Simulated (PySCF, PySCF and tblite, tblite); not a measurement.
# C₅H₈O₃S: a path driven as pyramidal inversion, and NMR exchange, part 2 of 2

PySCF and tblite. Atoms count from 0.

### 7 Shieldings, saddle of leg 1: PBE/pcSseg-1 in methanol

What the job is given:

```
{"job": {"kind": "nmr", "xc": "PBE", "basis": "pcSseg-1", "solvent": "methanol", "pop": false}, "charge": 0, "multiplicity": 1}
O      2.196977     1.062527    -0.701026
C      1.984665     0.182416     0.092080
O      2.832271    -0.172373     1.057498
C      0.714738    -0.624342     0.161533
C     -0.127550    -0.568558    -1.088595
C     -1.619180    -0.423026    -0.734626
C     -1.788686     0.739160     0.207312
S     -0.306725     0.451181     1.293348
O     -0.039242     0.893940     2.708300
H      3.594002     0.427811     1.087293
H      0.862175    -1.603383     0.612926
H      0.194595     0.298981    -1.669764
H      0.022677    -1.467677    -1.685640
H     -1.969147    -1.338224    -0.255040
H     -2.189714    -0.264398    -1.649824
H     -2.671247     0.695406     0.836483
H     -1.690608     1.710557    -0.272260
```

Standard output:

```text
coarse grid: 15272 points
cycle   1  E = -817.9913925141  dE =  1.607e+00  |g| = 1.335e+00  |ddm| = 4.016e+00
cycle   2  E = -814.8640727527  dE =  3.127e+00  |g| = 3.688e+00  |ddm| = 8.557e+00
cycle   3  E = -818.1102461536  dE = -3.246e+00  |g| = 9.611e-01  |ddm| = 8.277e+00
cycle   4  E = -818.3102446717  dE = -2.000e-01  |g| = 1.908e-01  |ddm| = 1.043e+00
cycle   5  E = -818.3118569650  dE = -1.612e-03  |g| = 1.555e-01  |ddm| = 2.578e-01
cycle   6  E = -818.3160685668  dE = -4.212e-03  |g| = 5.685e-02  |ddm| = 1.717e-01
cycle   7  E = -818.3166089575  dE = -5.404e-04  |g| = 1.958e-02  |ddm| = 4.914e-02
cycle   8  E = -818.3166782129  dE = -6.926e-05  |g| = 5.502e-03  |ddm| = 1.719e-02
cycle   9  E = -818.3166845636  dE = -6.351e-06  |g| = 1.643e-03  |ddm| = 7.626e-03
final grid: 144392 points
cycle  10  E = -818.4332433290  dE =  8.202e-06  |g| = 2.372e-02  |ddm| = 4.740e-02
cycle  11  E = -818.4326684715  dE =  5.749e-04  |g| = 5.835e-02  |ddm| = 7.198e-02
cycle  12  E = -818.4333450759  dE = -6.766e-04  |g| = 7.699e-03  |ddm| = 5.720e-02
cycle  13  E = -818.4333565729  dE = -1.150e-05  |g| = 8.359e-04  |ddm| = 6.368e-03
cycle  14  E = -818.4333566725  dE = -9.966e-08  |g| = 4.526e-04  |ddm| = 9.420e-04
cycle  15  E = -818.4333567108  dE = -3.826e-08  |g| = 1.306e-04  |ddm| = 4.123e-04
cycle  16  E = -818.4333567134  dE = -2.653e-09  |g| = 5.428e-05  |ddm| = 1.532e-04
cycle  17  E = -818.4333567140  dE = -6.198e-10  |g| = 8.373e-06  |ddm| = 7.066e-05
converged SCF energy = -818.4333567140

GIAO shielding tensors (ppm)
atom      isotropic    diamagn.    paramagn.     s11        s22        s33       span
  0 O      -32.015     404.616    -436.631   -200.537   -176.177    280.669    481.206
  1 C        8.112     252.284    -244.172    -85.352     42.290     67.397    152.749
  2 O      111.164     390.541    -279.377    -36.004    156.425    213.071    249.075
  3 C      116.137     253.856    -137.719     93.670    106.429    148.314     54.644
  4 C      152.881     248.882     -96.001    134.933    160.782    162.929     27.996
  5 C      157.156     249.139     -91.983    144.127    160.678    166.663     22.536
  6 C      119.752     252.642    -132.889     92.024    104.069    163.164     71.140
  7 S      194.192    1056.273    -862.081   -104.522    332.914    354.182    458.704
  8 O      362.046     399.576     -37.530     74.727    102.205    909.207    834.480
  9 H       24.312      28.441      -4.130     18.423     21.485     33.028     14.605
 10 H       26.540      31.259      -4.719     23.503     24.956     31.161      7.658
 11 H       29.364      31.316      -1.952     24.169     28.194     35.728     11.559
 12 H       29.190      29.295      -0.105     24.111     26.846     36.613     12.502
 13 H       29.777      30.016      -0.239     25.374     26.653     37.304     11.930
 14 H       29.434      28.097       1.337     24.539     26.316     37.446     12.906
 15 H       26.948      28.324      -1.376     24.171     24.964     31.709      7.538
 16 H       27.399      29.958      -2.559     22.678     25.827     33.692     11.014
```

It took 25 s on 1 thread of Arm Neoverse V1, shared host; peak memory 0.81 GiB.

This run: HOMO -3.98 eV, LUMO -2.22 eV; dipole 5.60 D.

### 8 Shieldings, end: PBE/pcSseg-1 in methanol

What the job is given:

```
{"job": {"kind": "nmr", "xc": "PBE", "basis": "pcSseg-1", "solvent": "methanol", "pop": false}, "charge": 0, "multiplicity": 1}
O      2.311853     0.933739    -0.812790
C      1.966839     0.131856     0.010433
O      2.716184    -0.220355     1.059463
C      0.646743    -0.577234     0.029630
C     -0.150802    -0.458320    -1.256070
C     -1.625877    -0.454888    -0.871117
C     -1.762011     0.556562     0.246231
S     -0.363600     0.236054     1.423403
O      0.218195     1.537962     1.722515
H      3.522444     0.317413     1.096719
H      0.775812    -1.604890     0.368420
H      0.115395     0.483223    -1.741671
H      0.083896    -1.273234    -1.941790
H     -1.920857    -1.444490    -0.515544
H     -2.256902    -0.195250    -1.721758
H     -2.697041     0.470404     0.794571
H     -1.630227     1.579875    -0.100537
```

Standard output:

```text
coarse grid: 15272 points
cycle   1  E = -818.0327167684  dE =  1.616e+00  |g| = 1.383e+00  |ddm| = 4.034e+00
cycle   2  E = -815.9490487154  dE =  2.084e+00  |g| = 3.380e+00  |ddm| = 5.354e+00
cycle   3  E = -818.2590795931  dE = -2.310e+00  |g| = 7.413e-01  |ddm| = 4.986e+00
cycle   4  E = -818.3757877137  dE = -1.167e-01  |g| = 1.908e-01  |ddm| = 8.559e-01
cycle   5  E = -818.3817228638  dE = -5.935e-03  |g| = 7.170e-02  |ddm| = 1.819e-01
cycle   6  E = -818.3826346715  dE = -9.118e-04  |g| = 3.350e-02  |ddm| = 8.045e-02
cycle   7  E = -818.3828348294  dE = -2.002e-04  |g| = 1.259e-02  |ddm| = 3.321e-02
cycle   8  E = -818.3828627900  dE = -2.796e-05  |g| = 4.543e-03  |ddm| = 1.343e-02
cycle   9  E = -818.3828666919  dE = -3.902e-06  |g| = 1.325e-03  |ddm| = 4.383e-03
final grid: 144392 points
cycle  10  E = -818.4991496200  dE =  1.256e-05  |g| = 2.408e-02  |ddm| = 4.890e-02
cycle  11  E = -818.4985443336  dE =  6.053e-04  |g| = 5.930e-02  |ddm| = 7.917e-02
cycle  12  E = -818.4992576563  dE = -7.133e-04  |g| = 7.332e-03  |ddm| = 6.229e-02
cycle  13  E = -818.4992680707  dE = -1.041e-05  |g| = 8.980e-04  |ddm| = 6.177e-03
cycle  14  E = -818.4992681849  dE = -1.142e-07  |g| = 5.187e-04  |ddm| = 9.589e-04
cycle  15  E = -818.4992682343  dE = -4.939e-08  |g| = 1.553e-04  |ddm| = 4.184e-04
cycle  16  E = -818.4992682384  dE = -4.042e-09  |g| = 5.067e-05  |ddm| = 1.617e-04
cycle  17  E = -818.4992682389  dE = -5.189e-10  |g| = 1.004e-05  |ddm| = 5.104e-05
converged SCF energy = -818.4992682389

GIAO shielding tensors (ppm)
atom      isotropic    diamagn.    paramagn.     s11        s22        s33       span
  0 O      -91.525     404.546    -496.072   -343.894   -205.193    274.511    618.404
  1 C       11.715     250.184    -238.469    -80.303     47.264     68.183    148.486
  2 O      108.396     391.311    -282.915    -55.493    150.096    230.585    286.078
  3 C      109.881     257.350    -147.469     68.198    125.583    135.862     67.664
  4 C      148.307     247.065     -98.757    123.117    154.745    167.060     43.943
  5 C      152.421     249.491     -97.070    122.381    162.317    172.565     50.184
  6 C      111.872     255.306    -143.434     61.387    114.013    160.217     98.830
  7 S       71.652    1053.363    -981.711    -41.653     69.727    186.881    228.534
  8 O      248.838     398.736    -149.898      9.418    266.944    470.154    460.736
  9 H       24.344      28.611      -4.268     17.980     21.849     33.201     15.221
 10 H       27.603      32.288      -4.685     24.350     27.425     31.035      6.685
 11 H       28.745      31.767      -3.021     24.508     28.212     33.516      9.007
 12 H       29.151      29.732      -0.581     24.349     27.283     35.820     11.471
 13 H       29.757      30.359      -0.602     25.816     27.200     36.255     10.439
 14 H       29.163      28.583       0.581     24.133     26.419     36.938     12.805
 15 H       27.468      29.431      -1.963     24.584     26.428     31.392      6.808
 16 H       29.174      31.543      -2.369     26.370     27.442     33.711      7.341
```

Run time: 25 s. Hardware: 1 thread of Arm Neoverse V1, shared host; peak memory 0.8 GiB.

Key values: HOMO -5.48 eV, LUMO -1.60 eV; dipole 4.92 D.

### 9 The path in numbers

What the job is given:

```
{"job": {"smiles": "O=C(O)[C@@H]1CCC[S@]1=O", "charge": 0, "mult": 1, "motion": "inversion", "what": "sulfoxide", "atoms": [7], "drives": [{"terms": [["t", [3, 6, 8, 7], 0.3333333333333333], ["t", [6, 8, 3, 7], 0.3333333333333333], ["t", [8, 3, 6, 7], 0.3333333333333333]], "neg": true, "n": 8}], "study": "path", "level": {"kind": "nmr", "xc": "PBE", "basis": "pcSseg-1", "solvent": "methanol"}, "fields": [90, 360, 700], "first": 0, "seed": 90, "kind": "path"}, "charge": 0, "multiplicity": 1}
O      2.160420     1.091479    -0.991066
C      1.973553     0.291665    -0.110403
O      2.892419     0.012443     0.822050
C      0.701142    -0.453098     0.122535
C     -0.138354    -0.643346    -1.132328
C     -1.595334    -0.392513    -0.761539
C     -1.588986     0.887675     0.044909
S     -0.304270     0.613725     1.342631
O     -0.883720    -0.338993     2.283041
H      3.693724     0.541478     0.683238
H      0.887002    -1.366433     0.685777
H      0.185522     0.087893    -1.877616
H      0.002636    -1.642547    -1.545271
H     -1.969630    -1.205129    -0.135148
H     -2.226662    -0.316083    -1.647411
H     -2.532118     1.100771     0.540909
H     -1.264341     1.743043    -0.543996
```

Standard output:

```text
stationary points (kcal/mol above the start)
  n  kind          group   xTB      DFT    lowest mode
  0  minimum      C1       0.00     0.00      32.0
  1  saddle       C1      65.63    42.26   -1280.1
  2  minimum      C1       0.43     0.63      26.0

GFN2-xTB energies: T/K, barrier G, reaction G (kcal/mol), k forward, k back (1/s)
 150.00    64.24     0.41   7.93e-82   3.12e-81
 200.00    64.27     0.41   2.46e-58   6.86e-58
 250.00    64.30     0.41   3.19e-44   7.23e-44
 298.15    64.34     0.40   4.27e-35   8.46e-35
 350.00    64.39     0.40   4.57e-28   8.14e-28
 400.00    64.43     0.40   5.22e-23   8.61e-23
 500.00    64.54     0.39   6.44e-16   9.53e-16

PBE/pcSseg-1 + D3(BJ), IEF-PCM methanol energies: T/K, barrier G, reaction G (kcal/mol), k forward, k back (1/s)
 150.00    40.87     0.61   8.85e-48   6.92e-47
 200.00    40.90     0.61   8.43e-33   3.94e-32
 250.00    40.94     0.61   8.55e-24   2.93e-23
 298.15    40.97     0.61   5.76e-18   1.61e-17
 350.00    41.02     0.61   1.78e-13   4.27e-13
 400.00    41.06     0.60   3.06e-10   6.53e-10
 500.00    41.17     0.59   1.05e-05   1.92e-05
```

Barriers by level (kcal/mol; entropies in cal/(mol K)). Zero-point and thermal terms come from xTB in every row. ΔG‡ leaves symmetry out; the rate counts one path; effective ΔG‡, where given, is the barrier that would give that rate by Eyring's equation alone:

| level | ΔE‡ | with zero-point | ΔH‡ | ΔS‡ | ΔG‡ (298 K) | ΔE of reaction | k at 298 K (1/s) | effective ΔG‡ |
| --- | --- | --- | --- | --- | --- | --- | --- | --- |
| GFN2-xTB | 65.63 | 64.17 | 64.03 | -1.1 | 64.34 | 0.43 | 4.3e-35 | 64.34 |
| PBE/pcSseg-1 + D3(BJ), IEF-PCM methanol | 42.26 | 40.80 | 40.66 | -1.1 | 40.97 | 0.63 | 5.8e-18 | 40.97 |

Sites that the driver pairs across this motion, and where their lines would merge (no couplings; faster rotations or exchange between molecules can average them sooner):

```
nucleus        sites: shielding (ppm)  proton frequency (MHz)  spread (Hz)  coalescence (K)  lines at 298 K
    17O    O8: 220.7; O8 (end): 248.8                     700         2672        above 800               –
    13C     C3: 98.2; C3 (end): 109.9                     700         2054        above 800               –
    17O    O0: -77.8; O0 (end): -91.5                     700         1299        above 800               –
    13C    C5: 147.4; C5 (end): 152.4                     700          890        above 800               –
    13C    C6: 116.6; C6 (end): 111.9                     700          835        above 800               –
     1H  H13: 28.58; H13 (end): 29.76                     700          822        above 800               –
     1H  H15: 28.42; H15 (end): 27.47                     700          665        above 800               –
    13C       C1: 8.6; C1 (end): 11.7                     700          550        above 800               –
```

Rows that set an atom against itself at the end compare its shielding in the two forms.

Lines of quadrupolar nuclei are broad, so their coalescence could hardly be seen.

### 10 What came out

This closing draws on all 2 parts.

| quantity | value |
| --- | --- |
| barrier (PBE/pcSseg-1 + D3(BJ), IEF-PCM methanol) | ΔE‡ 42.3, ΔG‡(298 K) 41.0 kcal/mol |
| barrier (GFN2-xTB) | ΔE‡ 65.6 kcal/mol |
| rate at 298 K | 5.8e-18 s⁻¹ |
| end of the path | 0.6 kcal/mol from the start |
| stages that failed or stayed incomplete | 1 |

In words: DFT puts the top 42.3 kcal/mol above the start (xTB: 65.6); the rate from the DFT barrier is 5.8e-18 s⁻¹ at 298 K. An error of 1.4 kcal/mol changes that rate tenfold.
